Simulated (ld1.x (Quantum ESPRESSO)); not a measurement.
# Pseudopotential generation for I: ultrasoft, PBEsol

Aim: build the potential from the settings below, then test how well it stands in for the atom: other configurations, scattering, ghost states and the plane-wave cutoff that it needs.

The numbers are computed with ld1.x (Quantum ESPRESSO) 7.5 (PBEsol, scalar-relativistic, spin-unpolarised reference atom).

## 1. The design

Typed settings, in words:

```
element                 : iodine (I, Z = 53)
type                    : ultrasoft
frozen core             : [Ar] 3d10
valence charge          : 25
reference configuration : 4s2 4p6 4d10 5s2 5p3 (charge +2)
partial waves           : 4s (bound): rcut 0.95, rcutus 1.00 bohr; 5s (bound): rcut 0.95, rcutus 1.00 bohr; 4p (bound): rcut 1.10, rcutus 1.30 bohr; 5p (bound): rcut 1.10, rcutus 1.30 bohr; 4d (bound): rcut 1.00, rcutus 1.15 bohr; 4d channel at -3.95 Ry: rcut 1.00, rcutus 1.15 bohr
local potential         : all-electron potential smoothed inside 0.95 bohr (lloc = -1)
core correction         : not asked for
augmentation charge     : PSQ, radius 0.95 bohr
```

## 2. Generation

I.in

```
 &input
   title='I', zed=53., rel=1, dft='PBESOL', iswitch=3,
   config='[Kr] 4d10 5s2 5p3',
   nld=3, rlderiv=1.40, eminld=-17.0, emaxld=5.0, deld=0.04
 /
 &inputp
   pseudotype=3, tm=.true., lloc=-1, rcloc=0.95,
   nlcc=.false.,
   which_augfun='PSQ', rmatch_augfun=0.95,
   file_pseudopw='I.UPF', file_wfcaegen='ae.wfc', file_wfcncgen='nc.wfc', file_beta='beta', file_chi='chi', file_wfcusgen='us.wfc'
 /
6
4S  1  0   2.00   0.00  0.95  1.00  0.0
5S  2  0   2.00   0.00  0.95  1.00  0.0
4P  2  1   6.00   0.00  1.10  1.30  0.0
5P  3  1   3.00   0.00  1.10  1.30  0.0
4D  3  2  10.00   0.00  1.00  1.15  0.0
4D  3  2   0.00  -3.95  1.00  1.15  0.0
 &test
   configts(1)='4s2 4p6 4d10 5s2 5p3'
 /
```

Command:

```sh
ld1.x < I.in > I.out
```

Output in I.out (without the banner and most projector matrices):

```text
     Program LD1 v.7.5
     --------------------------- All-electron run ----------------------------

     I
     scalar relativistic calculation

     atomic number is 53.00
     dft =PBESOL   lsd =0 sic =0 latt =0  beta=0.20 tr2=1.0E-14
     Exchange-correlation= PBESOL
                           (   1   4  10   8   0   0   0)
     mesh =1247 r(mesh) =  99.95380 a.u. xmin = -7.00 dx = 0.01250
     1 Ry =  13.60569312 eV, c = 137.03599908

     n l     nl                  e(Ry)          e(Ha)          e(eV)
     1 0     1S 1( 2.00)     -2424.6789     -1212.3394    -32989.4364
     2 0     2S 1( 2.00)      -375.9201      -187.9601     -5114.6540
     2 1     2P 1( 6.00)      -337.6089      -168.8045     -4593.4034
     3 0     3S 1( 2.00)       -77.0597       -38.5299     -1048.4507
     3 1     3P 1( 6.00)       -64.6466       -32.3233      -879.5625
     4 0     4S 1( 2.00)       -14.7552        -7.3776      -200.7550
     4 1     4P 1( 6.00)       -10.8619        -5.4310      -147.7843
     3 2     3D 1(10.00)       -46.0451       -23.0225      -626.4750
     4 2     4D 1(10.00)        -5.1842        -2.5921       -70.5341
     5 0     5S 1( 2.00)        -2.6519        -1.3259       -36.0804
     5 1     5P 1( 3.00)        -1.8028        -0.9014       -24.5283

     final scf error:  8.1E-15 reached in  19 iterations

     Etot =  -14224.574753 Ry,   -7112.287377 Ha, -193535.198896 eV

     Ekin =   14930.356933 Ry,    7465.178466 Ha,  203137.854645 eV
     Encl =  -34349.965541 Ry,  -17174.982771 Ha, -467355.089941 eV
     Eh   =    5549.804752 Ry,    2774.902376 Ha,   75508.940344 eV
     Exc  =    -354.770896 Ry,    -177.385448 Ha,   -4826.903943 eV

     normalization and overlap integrals

     s(1S/1S) =  1.000000  <r> =   0.0272  <r2> =    0.0010  r(max) =   0.0175
     s(2S/2S) =  1.000000  <r> =   0.1172  <r2> =    0.0162  r(max) =   0.0995
     s(2P/2P) =  1.000000  <r> =   0.1025  <r2> =    0.0128  r(max) =   0.0794
     s(3S/3S) =  1.000000  <r> =   0.3143  <r2> =    0.1129  r(max) =   0.2843
     s(3P/3P) =  1.000000  <r> =   0.3123  <r2> =    0.1131  r(max) =   0.2807
     s(4S/4S) =  1.000000  <r> =   0.7399  <r2> =    0.6185  r(max) =   0.6820
     s(4P/4P) =  1.000000  <r> =   0.7918  <r2> =    0.7144  r(max) =   0.7169
     s(3D/3D) =  1.000000  <r> =   0.2887  <r2> =    0.0986  r(max) =   0.2327
     s(4D/4D) =  1.000000  <r> =   0.9188  <r2> =    0.9877  r(max) =   0.7825
     s(5S/5S) =  1.000000  <r> =   1.8732  <r2> =    3.9421  r(max) =   1.6773
     s(5P/5P) =  1.000000  <r> =   2.2026  <r2> =    5.4784  r(max) =   1.9246

     ------------------------ End of All-electron run ------------------------

     --------------------- Generating US pseudopotential ---------------------

      Generating local potential from pseudized AE potential:
      Matching radius rcloc =   0.9500

      Local pseudo, rcloc= 0.956 Estimated cut-off energy=    26.66 Ry
      Wfc-us  4S rcutus= 1.005  Estimated cut-off energy=    52.22 Ry
      Wfc-us  5S rcutus= 1.005  Estimated cut-off energy=    97.88 Ry
      Wfc-us  4P rcutus= 1.290  Estimated cut-off energy=    52.00 Ry
      Wfc-us  5P rcutus= 1.290  Estimated cut-off energy=    97.07 Ry
      Wfc-us  4D rcutus= 1.138  Estimated cut-off energy=    90.39 Ry
      Wfc-us  4D rcutus= 1.138  Estimated cut-off energy=    96.00 Ry

     Q pseudized with Bessel functions
     Expected ecutrho=     416.7635 due to l1=  2   l2=  2

     ------------------- End of pseudopotential generation -------------------

     [... the all-electron block is printed once more ...]


     Computing logarithmic derivative in   1.39931
     Message from routine run_pseudo:
     Warning: convergence not achieved
     Computing logarithmic derivative in   1.39931
     Computing the partial wave expansion
     R is outside the sphere for l=    0 j= 0.00
     R is outside the sphere for l=    0 j= 0.00
     R is outside the sphere for l=    1 j= 0.00
     R is outside the sphere for l=    1 j= 0.00
     R is outside the sphere for l=    2 j= 0.00
     R is outside the sphere for l=    2 j= 0.00

     ---------------------- Testing the pseudopotential ----------------------

     I
     scalar relativistic calculation

     atomic number is 53.00   valence charge is 25.00
     dft =PBESOL   lsd =0 sic =0 latt =0  beta=0.20 tr2=1.0E-14
     mesh =1247 r(mesh) =  99.95380 xmin = -7.00 dx = 0.01250

     n l     nl             e AE (Ry)        e PS (Ry)    De AE-PS (Ry)
     1 0     4S   1( 2.00)      -14.75522      -14.75425       -0.00097
     2 1     4P   1( 6.00)      -10.86195      -10.86105       -0.00090
     3 2     4D   1(10.00)       -5.18416       -5.18358       -0.00058
     2 0     5S   1( 2.00)       -2.65186       -2.65159       -0.00027
     3 1     5P   1( 3.00)       -1.80279       -1.80275       -0.00004

     eps = 7.9E-11  iter =201

     Etot =  -14224.574753 Ry,   -7112.287377 Ha, -193535.198896 eV
     Etotps =  -592.370194 Ry,    -296.185097 Ha,   -8059.607073 eV

     Ekin =     222.771727 Ry,     111.385863 Ha,    3030.963749 eV
     Encl =   -1274.990264 Ry,    -637.495132 Ha,  -17347.126262 eV
     Ehrt =     448.192692 Ry,     224.096346 Ha,    6097.972230 eV
     Ecxc =     -41.843689 Ry,     -20.921844 Ha,    -569.312391 eV
     Epseu=      53.499340 Ry,      26.749670 Ha,     727.895601 eV

     ---------------------- End of pseudopotential test ----------------------
```

Wall time 6.4 s (1 thread of Neoverse-N1, shared host). (Generation and the later configuration tests together.)

All-electron and pseudo partial waves u(r) = r·R(r), from the program's wave files:

```
r (bohr)    4s AE   4s PS
   0.065   0.4751  0.3597
   0.130   0.0685  0.7016
   0.195  -0.6420  1.0093
   0.260  -0.7527  1.2692
   0.325  -0.3854  1.4714
   0.390   0.1555  1.6107
   0.455   0.6610  1.6862
   0.520   1.0374  1.7016
   0.585   1.2654  1.6643
   0.650   1.3630  1.5842
   0.715   1.3616  1.4729
   0.780   1.2934  1.3421
   0.845   1.1856  1.2022
   0.910   1.0583  1.0617
   0.975   0.9259  0.9260
   1.040   0.7973  0.7973
   1.105   0.6781  0.6781
   1.170   0.5708  0.5708
   1.235   0.4766  0.4766
   1.300   0.3951  0.3951
   1.365   0.3258  0.3258
   1.430   0.2672  0.2672
   1.495   0.2183  0.2183
   1.560   0.1777  0.1777
   1.625   0.1443  0.1443
   1.690   0.1168  0.1168
```

## 3. Configuration tests

I.test.in

```
 &input
   title='I', zed=53., rel=1, dft='PBESOL', iswitch=2,
   config='[Kr] 4d10 5s2 5p3'
 /
 &test
   file_pseudo='I.UPF', nconf=8,
   configts(1)='4s2 4p6 4d10 5s2 5p3',
   configts(2)='4s2 4p6 4d10 5s2 5p5',
   configts(3)='4s2 4p6 4d10 5s2 5p4',
   configts(4)='4s2 4p6 4d10 5s2 5p2',
   configts(5)='4s2 4p6 4d9 5s2 5p6',
   configts(6)='4s2 4p6 4d10 5s2 5p4.5',
   configts(7)='4s1 4p6 4d10 5s2 5p5',
   configts(8)='4s2 4p5 4d10 5s2 5p5'
 /
```

Command:

```sh
ld1.x < I.test.in > I.test.out
```

I.test.out, the pseudopotential blocks, each with the warnings that came before it:

```text
     Warning: convergence not achieved
     ---------------------- Testing the pseudopotential ----------------------

     I
     scalar relativistic calculation

     atomic number is 53.00   valence charge is 25.00
     dft =PBESOL   lsd =0 sic =0 latt =0  beta=0.20 tr2=1.0E-14
     mesh =1247 r(mesh) =  99.95380 xmin = -7.00 dx = 0.01250

     n l     nl             e AE (Ry)        e PS (Ry)    De AE-PS (Ry)
     1 0     4S   1( 2.00)      -14.75522      -14.75425       -0.00097
     2 1     4P   1( 6.00)      -10.86195      -10.86105       -0.00090
     3 2     4D   1(10.00)       -5.18416       -5.18358       -0.00058
     2 0     5S   1( 2.00)       -2.65186       -2.65159       -0.00027
     3 1     5P   1( 3.00)       -1.80279       -1.80275       -0.00004

     eps = 6.0E-11  iter =201

     Etot =  -14224.574753 Ry,   -7112.287377 Ha, -193535.198896 eV
     Etotps =  -592.370194 Ry,    -296.185097 Ha,   -8059.607073 eV

     Ekin =     222.771727 Ry,     111.385863 Ha,    3030.963749 eV
     Encl =   -1274.990264 Ry,    -637.495132 Ha,  -17347.126262 eV
     Ehrt =     448.192692 Ry,     224.096346 Ha,    6097.972230 eV
     Ecxc =     -41.843689 Ry,     -20.921844 Ha,    -569.312391 eV
     Epseu=      53.499340 Ry,      26.749670 Ha,     727.895601 eV

     ---------------------- End of pseudopotential test ----------------------

     ---------------------- Testing the pseudopotential ----------------------

     I
     scalar relativistic calculation

     atomic number is 53.00   valence charge is 25.00
     dft =PBESOL   lsd =0 sic =0 latt =0  beta=0.20 tr2=1.0E-14
     mesh =1247 r(mesh) =  99.95380 xmin = -7.00 dx = 0.01250

     n l     nl             e AE (Ry)        e PS (Ry)    De AE-PS (Ry)
     1 0     4S   1( 2.00)      -13.25402      -13.24263       -0.01138  !
     2 1     4P   1( 6.00)       -9.36215       -9.35418       -0.00797  !
     3 2     4D   1(10.00)       -3.69035       -3.68999       -0.00036
     2 0     5S   1( 2.00)       -1.28241       -1.28027       -0.00215
     3 1     5P   1( 5.00)       -0.52165       -0.52178        0.00013

     eps = 8.4E-15  iter = 83

     Etot =  -14226.855743 Ry,   -7113.427871 Ha, -193566.233339 eV
     Etotps =  -594.653058 Ry,    -297.326529 Ha,   -8090.667024 eV
     dEtot_ae =      -2.280989 Ry
     dEtot_ps =      -2.282864 Ry,   Delta E=       0.001875 Ry

     Ekin =     227.877373 Ry,     113.938686 Ha,    3100.429604 eV
     Encl =   -1314.532151 Ry,    -657.266075 Ha,  -17885.121047 eV
     Ehrt =     483.389177 Ry,     241.694589 Ha,    6576.844806 eV
     Ecxc =     -42.995352 Ry,     -21.497676 Ha,    -584.981561 eV
     Epseu=      51.607894 Ry,      25.803947 Ha,     702.161173 eV

     ---------------------- End of pseudopotential test ----------------------

     Warning: convergence not achieved
     ---------------------- Testing the pseudopotential ----------------------

     I
     scalar relativistic calculation

     atomic number is 53.00   valence charge is 25.00
     dft =PBESOL   lsd =0 sic =0 latt =0  beta=0.20 tr2=1.0E-14
     mesh =1247 r(mesh) =  99.95380 xmin = -7.00 dx = 0.01250

     n l     nl             e AE (Ry)        e PS (Ry)    De AE-PS (Ry)
     1 0     4S   1( 2.00)      -13.95803      -13.94630       -0.01173  !
     2 1     4P   1( 6.00)      -10.06570      -10.05590       -0.00980  !
     3 2     4D   1(10.00)       -4.39184       -4.38903       -0.00281
     2 0     5S   1( 2.00)       -1.93353       -1.93074       -0.00279
     3 1     5P   1( 4.00)       -1.13018       -1.13100        0.00082

     eps = 2.7E-12  iter =201

     Etot =  -14226.036179 Ry,   -7113.018090 Ha, -193555.082609 eV
     Etotps =  -593.832851 Ry,    -296.916425 Ha,   -8079.507534 eV
     dEtot_ae =      -1.461426 Ry
     dEtot_ps =      -1.462657 Ry,   Delta E=       0.001231 Ry

     Ekin =     226.290311 Ry,     113.145156 Ha,    3078.836531 eV
     Encl =   -1296.385710 Ry,    -648.192855 Ha,  -17638.226145 eV
     Ehrt =     466.569667 Ry,     233.284834 Ha,    6348.003713 eV
     Ecxc =     -42.443728 Ry,     -21.221864 Ha,    -577.476340 eV
     Epseu=      52.136609 Ry,      26.068305 Ha,     709.354709 eV

     ---------------------- End of pseudopotential test ----------------------
```

5 tests gave no usable energy difference (4s2 4p6 4d10 5s2 5p2; 4s2 4p6 4d9 5s2 5p6; 4s2 4p6 4d10 5s2 5p4.5; 4s1 4p6 4d10 5s2 5p5; others); the test run stopped with "negative rho".

The tests as a table, with energies relative to 4s2 4p6 4d10 5s2 5p3. A star marks tests that logged a warning. The frozen-core shift comes from a second all-electron run, not shown, with the core orbitals held at their reference shape; it is that run's ΔE less the relaxed one.

| valence configuration | charge | ΔE all-electron (eV) | error AE − PS (meV) | frozen-core shift (meV) |
| --- | --- | --- | --- | --- |
| 4s2 4p6 4d10 5s2 5p5 | 0 | -31.034 | +26 | -5.2 |
| 4s2 4p6 4d10 5s2 5p4 * | +1 | -19.884 | +17 | -3.3 |

## 4. Scattering by logarithmic derivatives

Taken from the files of the generation run. The phase is arctan(r·u′/u) with u = r·R, unwrapped, with energies in Ry. A pole is an energy at which the radial function vanishes at the test radius. The pseudo phase is shifted by a multiple of π to meet the all-electron one at the reference energy. Levels narrower than the energy grid can be missing from the poles. Left out: p, where the overlap operator is not positive , so their phases aren't trusted. The last column is the largest difference on the grid between −1 and +1 Ry.

```tsv
channel	radius (bohr)	reference (Ry)	poles AE	poles PS	window around the reference with phases within 0.05 rad (Ry)	largest difference near zero (rad)
s	1.40	-2.65	-14.19	-14.18	the whole range	0.007
d	1.40	-5.18	-3.49	-3.50	below 4.8	0.003
```

Phases (rad) along the scan:

```
E (Ry)    s AE    s PS    d AE    d PS
-17.00   1.250   1.249   1.370   1.370
-16.04   1.091   1.091   1.361   1.361
-15.08  -0.827  -0.825   1.351   1.351
-14.12  -1.583  -1.583   1.339   1.339
-13.16  -1.685  -1.685   1.325   1.325
-12.20  -1.732  -1.732   1.307   1.307
-11.24  -1.763  -1.763   1.284   1.284
-10.28  -1.790  -1.790   1.252   1.252
 -9.32  -1.816  -1.816   1.206   1.205
 -8.36  -1.843  -1.843   1.127   1.126
 -7.40  -1.875  -1.875   0.959   0.958
 -6.44  -1.914  -1.914   0.407   0.406
 -5.48  -1.963  -1.963  -0.924  -0.924
 -4.52  -2.029  -2.029  -1.405  -1.404
 -3.56  -2.124  -2.124  -1.563  -1.564
 -2.60  -2.269  -2.269  -1.647  -1.647
 -1.64  -2.510  -2.510  -1.704  -1.705
 -0.68  -2.914  -2.916  -1.752  -1.754
  0.28  -3.449  -3.455  -1.798  -1.801
  1.24  -3.892  -3.899  -1.849  -1.853
  2.20  -4.162  -4.170  -1.910  -1.917
  3.16  -4.323  -4.332  -1.990  -2.005
  4.12  -4.426  -4.436  -2.108  -2.137
```

## 5. Plane-wave convergence, by spherical Bessel functions

This step uses the generator's waves and projectors in a separate script. Basis: spherical Bessel functions vanishing at 20 bohr, q² up to the cutoff; potential fixed at the reference.

No cutoffs are read. The overlap operator is not positive in p (lowest eigenvalue -0.049), so the test is not defined there. The ghost test is not conclusive.

## 6. Results

| quantity | value |
| --- | --- |
| cutoffs | not determined |
| bound ghosts | not determined |
| largest miss of a reference level | 13 meV (4s) |
| largest test error (AE − PS) | +26 meV, for 4s2 4p6 4d10 5s2 5p5 (5 tests unsolved) |
| largest phase difference near zero energy, channels read | 0.007 rad |
| lowest eigenvalue of the overlap (Bessel basis) | -0.049 (p) |
| density cutoff estimated by the generator | 417 Ry |

What this shows: The overlap operator is not positive definite in p, so a plane-wave run would break down once the basis is large enough. By total energies transferability is fair where solved: the largest error is 26 meV on 31.0 eV, for 4s2 4p6 4d10 5s2 5p5. Freezing the core alone would shift it much less, so the error comes from the pseudisation. The test run broke off, so later configurations gave nothing; the verdict rests on few tests. No cutoffs are read. Ghosts could not be judged. Near zero energy the phases of the channels with partial waves that could be evaluated agree within 0.007 rad.
